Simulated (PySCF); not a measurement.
# Sn⁻: dipole response in aug-cc-pwCVTZ-DK3 plus 1 even-tempered diffuse shell per l

Aim: the static polarisability and the C₆ coefficient of Sn⁻, method by method.

Method: unrestricted determinants in a Gaussian basis, no spin-orbit coupling in the energies. Code: PySCF 2.14.0.

### 1 The system

* Element: tin (Z = 50)
* Basis: aug-cc-pwCVTZ-DK3 with one added diffuse shell each of s, p, d, f type (11s10p8d5f1g, 125 functions)
* Hamiltonian: scalar relativity by spin-free X2C-1e
* State 1: Sn⁻: [Kr] 4d10 5s2 5p3, high-spin 4S determinant
* Methods: UHF, PBE, PBE0

The outer shells:

Sn- [Kr] 4d10 5s2 5p3
```
[Kr] core
4d [↑↓][↑↓][↑↓][↑↓][↑↓]
5s [↑↓]
5p [↑ ][↑ ][↑ ]
```

One driver process ran all states and methods and kept the integrals in memory. Each run is shown as a PySCF script that sums up its settings (the driver passes frozen orbitals as a list and adds second-order terms of double hybrids); the logs are those of the runs themselves. The driver starts from symmetry-adapted Hartree-Fock orbitals, holds the occupation by maximum overlap and uses a logarithmic radial grid for functionals, so a plain start would take other cycles.

The integrals over 125 functions and the set-up took 8.4 s of CPU time.

### 2 Sn⁻

Level: UHF.

The input, input.py:

```python
from pyscf import gto, scf, dft, mp, cc
import basis_set_exchange as bse
mol = gto.M(atom="Sn 0 0 0", charge=-1, spin=3, symmetry="D2h",
            basis=gto.basis.parse(bse.get_basis("aug-cc-pwCVTZ-DK3", elements=["Sn"], fmt="nwchem", augment_diffuse=1)),
            nucmod="G")
mf = scf.UHF(mol).sfx2c1e()
mf.irrep_nelec = {'Ag': (9, 9), 'B1g': (2, 2), 'B2g': (2, 2), 'B3g': (2, 2), 'B1u': (4, 3), 'B2u': (4, 3), 'B3u': (4, 3)}
mf.kernel()
```

What it wrote:

```text
damping factor = 0
level_shift factor = 0
DIIS = <class 'pyscf.scf.diis.CDIIS'>
diis_start_cycle = 1
diis_space = 10
diis_damp = 0
SCF conv_tol = 1e-09
SCF conv_tol_grad = None
number electrons alpha = 27  beta = 24
cycle= 1 E= -6173.57415092484  delta_E= -9.7e-10  |g|= 5.98e-06  |ddm|= 0.000172
converged SCF energy = -6173.57415092484  <S^2> = 3.7548044  2S+1 = 4.0024015
```

CPU time 28 s on a shared host, the integrals not counted.

Orbital energies by shell (radii are means over both spins):

```tsv
shell	electrons	mean orbital energy (eV)	spread (eV)	rms radius (bohr)
1s α	1	-29336.1	0	0.0336
1s β	1	-29336.0	0	0.0336
2s β	1	-4516.5	0	0.136
2s α	1	-4516.5	0	0.136
2p α	3	-4049.5	0	0.121
2p β	3	-4049.5	0	0.121
3s α	1	-906.52	0	0.361
3s β	1	-906.47	0	0.361
3p α	3	-749.72	0	0.362
3p β	3	-749.62	0	0.362
3d α	5	-507.72	0	0.341
3d β	5	-507.71	0	0.341
4s α	1	-153.82	0	0.874
4s β	1	-153.69	0	0.874
4p α	3	-104.00	0	0.950
4p β	3	-103.82	0	0.950
4d α	5	-29.374	0	1.19
4d β	5	-29.216	0	1.19
5s α	1	-10.260	0	2.78
5s β	1	-5.748	0	2.78
5p α	3	-1.590	0	4.08
```

⟨S²⟩ = 3.755, ⟨L²⟩ = 0.00.

The driver then solved the coupled dipole response at imaginary frequencies: mean α = 187.4 bohr³, C₆ = 3173 au for a like pair.

Level: PBE.

input.py, as changed from the run before:

```diff
@@ -5,3 +5,3 @@
             nucmod="G")
-mf = scf.UHF(mol).sfx2c1e()
+mf = dft.UKS(mol, xc="PBE").sfx2c1e()
 mf.irrep_nelec = {'Ag': (9, 9), 'B1g': (2, 2), 'B2g': (2, 2), 'B3g': (2, 2), 'B1u': (4, 3), 'B2u': (4, 3), 'B3u': (4, 3)}
```

What it wrote:

```text
damping factor = 0
level_shift factor = 0
DIIS = <class 'pyscf.scf.diis.CDIIS'>
diis_start_cycle = 1
diis_space = 10
diis_damp = 0
SCF conv_tol = 1e-09
SCF conv_tol_grad = None
number electrons alpha = 27  beta = 24
XC functionals = PBE
    J. P. Perdew, K. Burke, and M. Ernzerhof.,  Phys. Rev. Lett. 77, 3865 (1996)
    J. P. Perdew, K. Burke, and M. Ernzerhof.,  Phys. Rev. Lett. 78, 1396 (1997)
    J. P. Perdew, K. Burke, and M. Ernzerhof.,  Phys. Rev. Lett. 77, 3865 (1996)
    J. P. Perdew, K. Burke, and M. Ernzerhof.,  Phys. Rev. Lett. 78, 1396 (1997)
cycle= 1 E= -6175.92100599563  delta_E= -0.0215  |g|= 0.0584  |ddm|= 0.555
cycle= 2 E= -6175.92108143659  delta_E= -7.54e-05  |g|= 0.0213  |ddm|= 0.102
cycle= 3 E= -6175.92112399156  delta_E= -4.26e-05  |g|= 0.00489  |ddm|= 0.049
cycle= 4 E= -6175.92114799757  delta_E= -2.4e-05  |g|= 0.00372  |ddm|= 0.0333
cycle= 5 E= -6175.92115949401  delta_E= -1.15e-05  |g|= 0.000151  |ddm|= 0.0101
cycle= 6 E= -6175.92115954009  delta_E= -4.61e-08  |g|= 2.12e-05  |ddm|= 0.00069
cycle= 7 E= -6175.92115954111  delta_E= -1.02e-09  |g|= 1.15e-06  |ddm|= 0.000153
cycle= 8 E= -6175.92115954111  delta_E= -3.64e-12  |g|= 2.53e-07  |ddm|= 1.18e-05
converged SCF energy = -6175.92115954111  <S^2> = 3.7509246  2S+1 = 4.0004623
```

CPU time 2.7 s on a shared host, the integrals not counted.

At PBE the highest occupied level has a positive energy, so only the finite basis holds that electron; in a density functional this comes from self-interaction and does not mean that the real anion is unbound.

Level: PBE0.

input.py, as changed from the run before:

```diff
@@ -5,3 +5,3 @@
             nucmod="G")
-mf = dft.UKS(mol, xc="PBE").sfx2c1e()
+mf = dft.UKS(mol, xc="PBE0").sfx2c1e()
 mf.irrep_nelec = {'Ag': (9, 9), 'B1g': (2, 2), 'B2g': (2, 2), 'B3g': (2, 2), 'B1u': (4, 3), 'B2u': (4, 3), 'B3u': (4, 3)}
```

What it wrote:

```text
damping factor = 0
level_shift factor = 0
DIIS = <class 'pyscf.scf.diis.CDIIS'>
diis_start_cycle = 1
diis_space = 10
diis_damp = 0
SCF conv_tol = 1e-09
SCF conv_tol_grad = None
number electrons alpha = 27  beta = 24
XC functionals = PBE0
    C. Adamo and V. Barone.,  J. Chem. Phys. 110, 6158 (1999)
    M. Ernzerhof and G. E. Scuseria.,  J. Chem. Phys. 110, 5029 (1999)
cycle= 1 E= -6175.99301876389  delta_E= -0.0113  |g|= 0.0342  |ddm|=  0.4
cycle= 2 E= -6175.99317895799  delta_E= -0.00016  |g|= 0.0156  |ddm|= 0.0684
cycle= 3 E= -6175.99324687935  delta_E= -6.79e-05  |g|= 0.0126  |ddm|= 0.0308
cycle= 4 E= -6175.99327552216  delta_E= -2.86e-05  |g|= 0.000479  |ddm|= 0.01
cycle= 5 E= -6175.99327591675  delta_E= -3.95e-07  |g|= 0.000224  |ddm|= 0.00348
cycle= 6 E= -6175.9932759675  delta_E= -5.08e-08  |g|= 1.85e-05  |ddm|= 0.00102
cycle= 7 E= -6175.99327596855  delta_E= -1.06e-09  |g|= 2.09e-06  |ddm|= 0.000232
cycle= 8 E= -6175.99327596859  delta_E= -3.09e-11  |g|= 1.25e-07  |ddm|= 5.36e-05
converged SCF energy = -6175.99327596859  <S^2> = 3.7514235  2S+1 = 4.0007117
```

CPU time 4.5 s on a shared host, the integrals not counted.

At PBE0 the highest occupied level has a positive energy, so only the finite basis holds that electron; in a density functional this comes from self-interaction and does not mean that the real anion is unbound.

Radial density 4πr²ρ of Sn⁻ at UHF, without picture-change correction:

```tsv
r (bohr)	density	spin density
0.000474	0.723	0.000
0.000797	1.67	0.000
0.00134	3.79	0.000
0.00226	8.30	0.000
0.00379	17.2	0.000
0.00638	32.4	-0.001
0.0107	52.0	0.000
0.0181	64.7	0.002
0.0304	58.7	0.010
0.0511	59.9	0.022
0.0859	82.3	0.011
0.145	61.2	-0.012
0.243	66.9	0.033
0.409	36.9	0.000
0.688	22.5	0.076
1.16	14.0	-0.045
1.95	3.12	0.623
3.27	1.34	0.874
5.51	0.301	0.270
9.26	0.0206	0.020
15.6	0.000234	0.000
```

### 3 Polarisabilities and C₆

Sn⁻, in atomic units:

```tsv
method	mean α	C₆ (like pair)	S(−4)
UHF	187.4	3173	20830
```

α(iu) at UHF:

```tsv
u (hartree)	α(iu) (bohr³)
0	187.4
0.0500	150.4
0.100	104.2
0.200	56.11
0.300	34.89
0.500	17.46
0.750	9.742
1.00	6.462
1.50	3.687
2.00	2.492
3.00	1.413
5.00	0.6467
```

### 4 Outcome

| quantity | value |
| --- | --- |
| α of Sn⁻ | 187.4 (UHF) bohr³ |

In words: A single London oscillator with the computed α and C₆ of Sn⁻ at UHF would have ω = 4 C₆ / (3 α²) = 0.120 hartree. All values hold for this basis alone; no basis-set limit was taken.
